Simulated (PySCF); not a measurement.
**SeO2 (selenium dioxide): levels of theory compared**

Aim: a comparison of 4 runs (HF/3-21G, M06-2X/def2-TZVPP, M06-L/def2-TZVPP, PBE0/def2-TZVPP) of SeO2 (selenium dioxide). 

The results are computed with PySCF 2.14.0.

1 further run of the same task is left out (set aside as unsound or not needed).

### 1 Starting point

The species is SeO2 (3 atoms), meant as a singlet with charge 0. SMILES: `O=[Se]=O`. Geometry: relaxed at PBE0-D4/def2-TZVP.

Bond lengths: O1–Se2 1.599 Å, Se2–O3 1.599 Å. Angles: O1–Se2–O3 113.8°.

### 2 The energy at HF/3-21G (run 1)

input.py

```python
from pyscf import gto, scf

mol = gto.Mole()
mol.atom = [
    ('O', (0.450000, -1.291360, 0.094840)),
    ('Se', (-0.515880, -0.067700, -0.261270)),
    ('O', (0.065880, 1.359070, 0.166440)),
]
mol.spin = 0
mol.charge = 0
mol.max_memory = 1860
mol.basis = '3-21g'
mol.verbose = 3
mol.build()

mf = scf.RHF(mol)
mf.conv_tol = 1e-10
mf.kernel()
if not mf.converged:
    mf = mf.newton().run(mf.mo_coeff, mf.mo_occ)

etot = mf.e_tot
print('Final energy', etot)
```

Launch:

```bash
$ OMP_NUM_THREADS=1 python input.py
```

The program printed:

```text
converged SCF energy = -2537.20969583211
Final energy -2537.2096958321104
```

It took 0.73 s on 1 thread of Arm Neoverse V1, shared host; peak memory 0.1 GiB.

### 3 The energy at M06-2X/def2-TZVPP (run 2)

input.py

```python
from pyscf import gto, dft

mol = gto.M(
    atom='''
O      0.850377    -2.440317     0.179222
Se    -0.974872    -0.127934    -0.493729
O      0.124495     2.568270     0.314526
''',
    max_memory=1860,
    basis='def2-tzvpp',
    charge=0,
    verbose=3,
    unit='bohr',
    spin=0,
)

ks = dft.RKS(mol, xc='m06-2x')
ks.conv_tol = 1e-10
ks.grids.level = 5
ks.kernel()
if not ks.converged:
    ks = ks.newton().run(ks.mo_coeff, ks.mo_occ)

energy = ks.e_tot
print('E = %.10f Eh' % energy)
```

Launch:

```bash
$ OMP_NUM_THREADS=1 python input.py
```

The program printed:

```text
converged SCF energy = -2551.9561932893
E = -2551.9561932893 Eh
```

Run time: 30 s. Hardware: 1 thread of Arm Neoverse V1, shared host; peak memory 0.6 GiB.

Run 3 isn't shown in full; the table further down has it.

### 4 A single-point energy at PBE0/def2-TZVPP (run 4)

run.py

```python
from pyscf import gto, dft

system = gto.M(
    atom=[
    ('O', (0.450000, -1.291360, 0.094840)),
    ('Se', (-0.515880, -0.067700, -0.261270)),
    ('O', (0.065880, 1.359070, 0.166440)),
],
    verbose=3,
    charge=0,
    spin=0,
    basis='def2-tzvpp',
    max_memory=1860,
)

mf = dft.RKS(system, xc='pbe0')
mf.grids.level = 5
mf.conv_tol = 1e-10
mf.kernel()
if not mf.converged:
    mf = mf.newton().run(mf.mo_coeff, mf.mo_occ)

e_final = mf.e_tot
print(f'total energy: {e_final:.8f} hartree')
```

Launch:

```bash
$ OMP_NUM_THREADS=1 python run.py
```

The program printed:

```text
converged SCF energy = -2551.55831697191
total energy: -2551.55831697 hartree
```

It took 15 s on 1 thread of Arm Neoverse V1, shared host; peak memory 0.57 GiB.

### 5 Overview of the runs

| run | level | integration grid | energy (Eh) | dipole moment (D) | HOMO energy (eV) | LUMO energy (eV) | wall time |
| --- | --- | --- | --- | --- | --- | --- | --- |
| 1 | HF/3-21G | – | -2537.209696 | 3.74 | -11.67 | -0.35 | 0.73 s |
| 2 | M06-2X/def2-TZVPP | 5 | -2551.956193 | 2.99 | -10.70 | -3.16 | 30 s |
| 3 | M06-L/def2-TZVPP | 5 | -2551.917254 | 2.67 | -7.73 | -4.58 | 29 s |
| 4 | PBE0/def2-TZVPP | 5 | -2551.558317 | 2.80 | -9.15 | -4.07 | 15 s |

### 6 Outcome

| quantity | value |
| --- | --- |
| run 4: total energy | -2551.55832 Eh |
| run 4: dipole moment | 2.80 D |
| run 4: HOMO energy | -9.15 eV |
| run 4: LUMO energy | -4.07 eV |
| run 4: HOMO–LUMO gap | 5.09 eV |

In words: The dipole moment (its size) runs from 2.67 D (M06-L/def2-TZVPP) to 3.74 D (HF/3-21G). The two ends differ in method and basis. The HOMO–LUMO gap runs from 3.15 eV (M06-L/def2-TZVPP) to 11.32 eV (HF/3-21G). Totals of different functionals can't be ranked against each other. All runs together took 75 s, the longest 30 s.
